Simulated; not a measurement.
**Exchange and kinetic functionals tested on atomic densities: Lu⁴⁸⁺, C²⁺, Rh⁴⁺, Rg, Re⁺, Tc²⁺**

Aim: take each self-consistent density and evaluate many functionals on it, against the exact exchange and kinetic energies of the same orbitals. Every spin shell is full or empty, so the densities are truly spherical.

The numbers are computed with a radial shooting solver on a logarithmic mesh, Libxc functionals (non-relativistic Kohn-Sham, exchange-only LDA, spin-polarised, spherical densities, point nucleus; open shells are filled with parallel spins first), except any that are marked as measured or tabulated.

### Step 1. The system

- species: Lu⁴⁸⁺ ([Ar] 3d5), C²⁺ ([He] 2s2), Rh⁴⁺ ([Kr] 4d5), Rg ([Rn] 5f14 6d10 7s1), Re⁺ ([Xe] 4f14 5d5 6s1), Tc²⁺ ([Kr] 4d5)

In the logs a row gives level, spin channel, occupation and eigenvalue; Etot, Ekin, Encl (electron-nucleus), Eh (Hartree) and Exc are energies, all in hartree; err is the last residual, it the number of iterations.

### Step 2. Lu⁴⁸⁺, [Ar] 3d5

The run's settings:

```text
Z 71
configuration [Ar] 3d5
relativity non-relativistic
functional lda,
spin polarised
nucleus point
```

What it wrote:

```text
1s      1   1.0000       -2251.67228028
2s      1   1.0000        -451.97863472
2p      1   3.0000        -437.59558941
3s      1   1.0000        -169.74400296
3p      1   3.0000        -163.75802866
3d      1   5.0000        -153.48763788
1s      2   1.0000       -2251.63816284
2s      2   1.0000        -450.96721876
2p      2   3.0000        -436.83704759
3s      2   1.0000        -168.84597290
3p      2   3.0000        -162.78924492
3d      2   0.0000        -152.25326201
Etot -11917.641486249982
Ekin 11917.64148513999
Encl -25522.607167904218
Eh 1859.9638406848721
Exc -172.639644170625
err 5.430265608761005e-09
it 13
```

Highest occupied level: 3d up at -4176.6 eV. Exact exchange of these orbitals: -183.311 hartree.

Sizes of the orbitals, from the radial functions (bohr):

| level | occupation | energy (eV) | <r> | outermost maximum (interpolated) | 90 % within | nodes |
| --- | --- | --- | --- | --- | --- | --- |
| 2p up | 3 | -11907.6 | 0.07608 | 0.0599 | 0.123 | 0 |
| 2p down | 3 | -11886.9 | 0.07598 | 0.0598 | 0.122 | 0 |
| 3s up | 1 | -4619.0 | 0.2190 | 0.207 | 0.317 | 2 |
| 3s down | 1 | -4594.5 | 0.2196 | 0.207 | 0.318 | 2 |
| 3p up | 3 | -4456.1 | 0.2079 | 0.194 | 0.307 | 1 |
| 3p down | 3 | -4429.7 | 0.2085 | 0.194 | 0.308 | 1 |
| 3d up | 5 | -4176.6 | 0.1804 | 0.151 | 0.276 | 0 |
| 3d down | 0 | -4143.0 | 0.1810 | 0.152 | 0.277 | 0 |

The radial density on a logarithmic grid:

```csv
r (bohr),4πr²ρ (e/bohr)
0.000790,1.788
0.00110,3.299
0.00152,5.985
0.00211,10.61
0.00293,18.19
0.00407,29.84
0.00566,46.00
0.00785,65.16
0.0109,82.44
0.0153,90.62
0.0212,86.58
0.0294,81.96
0.0408,94.73
0.0566,116.1
0.0786,107.3
0.109,75.62
0.152,74.42
0.210,70.00
0.292,27.83
0.409,2.971
0.567,0.06233
```

### Step 3. C²⁺, [He] 2s2

The run's settings:

```text
Z 6
configuration [He] 2s2
relativity non-relativistic
functional lda,
spin polarised
nucleus point
```

What it wrote:

```text
1s      1   1.0000         -11.15531666
2s      1   1.0000          -1.42226232
1s      2   1.0000         -11.15531666
2s      2   1.0000          -1.42226232
Etot -35.855602540647546
Ekin 35.85560254083551
Encl -79.92912159486062
Eh 11.941708599591689
Exc -3.7237920862141225
err 2.3348640214017534e-10
it 13
```

Highest occupied level: 2s at -38.702 eV. Exact exchange of these orbitals: -4.27172 hartree.

### Step 4. Rh⁴⁺, [Kr] 4d5

The run's settings:

```text
Z 45
configuration [Kr] 4d5
relativity non-relativistic
functional lda,
spin polarised
nucleus point
```

What it wrote:

```text
1s      1   1.0000        -823.02259405
2s      1   1.0000        -118.74922357
2p      1   3.0000        -110.29259574
3s      1   1.0000         -22.69537064
3p      1   3.0000         -19.34630317
3d      1   5.0000         -13.15562184
4s      1   1.0000          -4.75708484
4p      1   3.0000          -3.71823272
4d      1   5.0000          -2.04434971
1s      2   1.0000        -823.02221202
2s      2   1.0000        -118.71151365
2p      2   3.0000        -110.26368509
3s      2   1.0000         -22.66828316
3p      2   3.0000         -19.31701567
3d      2   5.0000         -13.11723234
4s      2   1.0000          -4.58130175
4p      2   3.0000          -3.53795616
4d      2   0.0000          -1.86110939
Etot -4675.5266296816335
Ekin 4675.52662950332
Encl -11063.57564685388
Eh 1838.1972976148109
Exc -125.67490994588434
err 2.4851081876056615e-09
it 14
```

The top filled level is 4d up, -55.630 eV. Exact exchange of these orbitals: -132.484 hartree.

### Step 5. Rg, [Rn] 5f14 6d10 7s1

The run's settings:

```text
Z 111
configuration [Rn] 5f14 6d10 7s1
relativity non-relativistic
functional lda,
spin polarised
nucleus point
```

What it wrote:

```text
1s      1   1.0000       -5448.89577393
2s      1   1.0000        -981.87354118
2p      1   3.0000        -956.01533832
3s      1   1.0000        -263.47599121
3p      1   3.0000        -250.24569347
3d      1   5.0000        -225.42845295
4s      1   1.0000         -73.64596403
4p      1   3.0000         -67.13192208
4d      1   5.0000         -54.85852354
4f      1   7.0000         -37.55045368
5s      1   1.0000         -17.57800938
5p      1   3.0000         -14.73969661
5d      1   5.0000          -9.57894536
5f      1   7.0000          -3.00018412
6s      1   1.0000          -2.58838661
6p      1   3.0000          -1.66831959
6d      1   5.0000          -0.28063143
7s      1   1.0000          -0.13044887
1s      2   1.0000       -5448.89555571
2s      2   1.0000        -981.87361400
2p      2   3.0000        -956.01537950
3s      2   1.0000        -263.47597040
3p      2   3.0000        -250.24566625
3d      2   5.0000        -225.42846869
4s      2   1.0000         -73.64591816
4p      2   3.0000         -67.13188192
4d      2   5.0000         -54.85850820
4f      2   7.0000         -37.55044250
5s      2   1.0000         -17.57794825
5p      2   3.0000         -14.73962389
5d      2   5.0000          -9.57885989
5f      2   7.0000          -3.00014945
6s      2   1.0000          -2.58887794
6p      2   3.0000          -1.66816612
6d      2   5.0000          -0.27286607
7s      2   0.0000          -0.09159730
Etot -40056.960439312395
Ekin 40056.96043214422
Encl -95008.43265168549
Eh 15461.905838352826
Exc -567.3940581239463
err 1.787397940467029e-08
it 14
```

The top filled level is 7s up, -3.550 eV. Exact exchange of these orbitals: -586.687 hartree.

### Step 6. Re⁺, [Xe] 4f14 5d5 6s1

The run's settings:

```text
Z 75
configuration [Xe] 4f14 5d5 6s1
relativity non-relativistic
functional lda,
spin polarised
nucleus point
```

What it wrote:

```text
1s      1   1.0000       -2407.81502534
2s      1   1.0000        -397.26416641
2p      1   3.0000        -381.15610414
3s      1   1.0000         -91.33608200
3p      1   3.0000         -83.82073289
3d      1   5.0000         -69.76265396
4s      1   1.0000         -18.65023514
4p      1   3.0000         -15.49188777
4d      1   5.0000          -9.71484099
4f      1   7.0000          -2.12899352
5s      1   1.0000          -2.81946729
5p      1   3.0000          -1.89048125
5d      1   5.0000          -0.52783046
6s      1   1.0000          -0.42058006
1s      2   1.0000       -2407.81453508
2s      2   1.0000        -397.25422510
2p      2   3.0000        -381.14816327
3s      2   1.0000         -91.33150995
3p      2   3.0000         -83.81614458
3d      2   5.0000         -69.75589007
4s      2   1.0000         -18.64062789
4p      2   3.0000         -15.48159245
4d      2   5.0000          -9.70223174
4f      2   7.0000          -2.10768692
5s      2   1.0000          -2.71145144
5p      2   3.0000          -1.76708277
5d      2   0.0000          -0.36683803
6s      2   0.0000          -0.26323822
Etot -15772.460205990788
Ekin 15772.460204702062
Encl -37562.0553550294
Eh 6315.000128866119
Exc -297.8651845295677
err 5.693936000246667e-09
it 15
```

6s up is the highest filled level (-11.445 eV). Exact exchange of these orbitals: -309.662 hartree.

### Step 7. Tc²⁺, [Kr] 4d5

The run's settings:

```text
Z 43
configuration [Kr] 4d5
relativity non-relativistic
functional lda,
spin polarised
nucleus point
```

What it wrote:

```text
1s      1   1.0000        -746.21670610
2s      1   1.0000        -105.07159403
2p      1   3.0000         -97.10970348
3s      1   1.0000         -18.64886745
3p      1   3.0000         -15.55591873
3d      1   5.0000          -9.85670034
4s      1   1.0000          -3.13340082
4p      1   3.0000          -2.22967723
4d      1   5.0000          -0.85077968
1s      2   1.0000        -746.21688026
2s      2   1.0000        -105.04627487
2p      2   3.0000         -97.09050345
3s      2   1.0000         -18.63072011
3p      2   3.0000         -15.53611780
3d      2   5.0000          -9.83029625
4s      2   1.0000          -2.99386735
4p      2   3.0000          -2.08216662
4d      2   0.0000          -0.69143492
Etot -4197.628347880297
Ekin 4197.628347770147
Encl -9977.103440159017
Eh 1699.3299685193
Exc -117.4832240107273
err 7.353755993018931e-09
it 14
```

The top filled level is 4d up, -23.151 eV. Exact exchange of these orbitals: -123.900 hartree.

### Step 8. What came out

```
 error in magnitude (%)   Lu⁴⁸⁺     C²⁺    Rh⁴⁺      Rg     Re⁺    Tc²⁺
          exchange, LDA   -5.82  -12.83   -5.14   -3.29   -3.81   -5.18
          exchange, PBE   -0.60   -0.94   -0.47   -0.35   -0.24   -0.44
       exchange, PBEsol   -2.70   -5.26   -2.40   -1.59   -1.74   -2.40
         exchange, PW91   -0.18   -0.61   -0.05   +0.01   +0.16   -0.01
         exchange, OPTX   +0.96   -0.01   +1.09   +2.25   +1.93   +1.06
         exchange, APBE   +0.22   +0.63   +0.30   +0.16   +0.37   +0.34
         exchange, SCAN   +0.12   -0.31   +0.18   -0.05   +0.15   +0.20
          exchange, MS2   -0.59   +0.58   -0.57   -0.70   -0.57   -0.53
       exchange, Tao-Mo   -0.82   +0.67   -0.80   -0.84   -0.73   -0.77
  kinetic, Thomas-Fermi   -5.66  -10.50   -5.46   -4.14   -4.75   -5.54
       kinetic, TF + vW  +38.08  +80.13  +37.61  +27.53  +31.44  +38.14
     kinetic, TF + vW/5   +3.09   +7.62   +3.15   +2.19   +2.49   +3.20
         kinetic, APBEK   -0.03   -0.39   +0.14   +0.05   +0.01   +0.13
      kinetic, revAPBEK   +0.17   +0.40   +0.32   +0.17   +0.15   +0.33
       kinetic, Pearson   -1.18   -4.57   -0.95   -0.74   -0.89   -0.97
           kinetic, PG1  +16.21  +44.45  +15.76  +10.93  +12.68  +16.02
kinetic, DePristo-Kress   -0.20   -1.80   -0.07   -0.20   -0.23   -0.07
     kinetic, Ernzerhof   -0.40   +1.55   -0.37   -0.45   -0.51   -0.38
```

Negative means that the magnitude is too small. For exchange the mean absolute error is least for SCAN (0.17 %) and largest for LDA (6.01 %). Among the orbital-free kinetic functionals APBEK (0.13 %) does best and TF + vW (42.15 %) worst. The functionals are evaluated on one density each, not self-consistently.

Cost: 6 timed runs behind this took 0.05 to 0.25 s of wall time each (median 0.13 s), on one thread (processor not recorded).
